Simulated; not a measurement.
# Cs2Cl3: the cost of one run

Method: DFT PBE, scalar-relativistic, plane waves, PAW.

### 1 Starting point

Symmetry: Pn-3m, No. 224, cubic system. Conventional cell: a = 7.287 Å, b = 7.287 Å, c = 7.287 Å, α = 90.00°, β = 90.00°, γ = 90.00°. Around Cs (site symmetry -3m) lie 6 Cl at 3.16 Å. Around Cl (site symmetry -42m) lie 4 Cs at 3.16 Å.

Structure file:

```
Cs Cl
1.0
     7.28660    0.00000    0.00000
     0.00000    7.28660    0.00000
     0.00000    0.00000    7.28660
Cs Cl
4 6
Direct
  0.25000 0.25000 0.25000
  0.25000 0.75000 0.75000
  0.75000 0.75000 0.25000
  0.75000 0.25000 0.75000
  0.00000 0.50000 0.50000
  0.00000 0.50000 0.00000
  0.50000 0.00000 0.50000
  0.00000 0.00000 0.50000
  0.50000 0.00000 0.00000
  0.50000 0.50000 0.00000
```

(A quick probe on a coarse mesh, which set the mesh and smearing, is not shown.)

### 3 A loose first relaxation

input.yaml

```yaml
crystal:
  lattice:
    - [7.2866024006, 0.0, 0.0]
    - [0.0, 7.2866024006, 0.0]
    - [0.0, 0.0, 7.2866024006]
  atoms:
    - { symbol: Cs, position: [0.25, 0.25, 0.25] }
    - { symbol: Cs, position: [0.25, 0.75, 0.75] }
    - { symbol: Cs, position: [0.75, 0.75, 0.25] }
    - { symbol: Cs, position: [0.75, 0.25, 0.75] }
    - { symbol: Cl, position: [0.0, 0.5, 0.5] }
    - { symbol: Cl, position: [0.0, 0.5, 0.0] }
    - { symbol: Cl, position: [0.5, 0.0, 0.5] }
    - { symbol: Cl, position: [0.0, 0.0, 0.5] }
    - { symbol: Cl, position: [0.5, 0.0, 0.0] }
    - { symbol: Cl, position: [0.5, 0.5, 0.0] }
basis:
  ecutwfc: 420
kpoints:
  mp_grid: { grid: [4, 4, 4] }
hamiltonian:
  xc: pbe
scf:
  occupations: { method: gaussian, width: 0.1 }
  lower_state_search: "off"
output:
  forces: true
  stress: true
  eigenvalues: true
relax:
  adjacent_minimum: "off"
  f_tol: 0.04
  max_steps: 70
  cell: { stress_tol: 0.4 }
```

Launch:

```console
$ dft run input.yaml --threads 1 --pin off --max-ram 2560MiB --backend cpu --events-out ev --progress --plain --runs-dir out
```

**Question.** How long does this run take on 1 thread of Arm Neoverse V2, shared host, and how much memory does it need?

About 80 s, with a peak of 0.66 GiB.
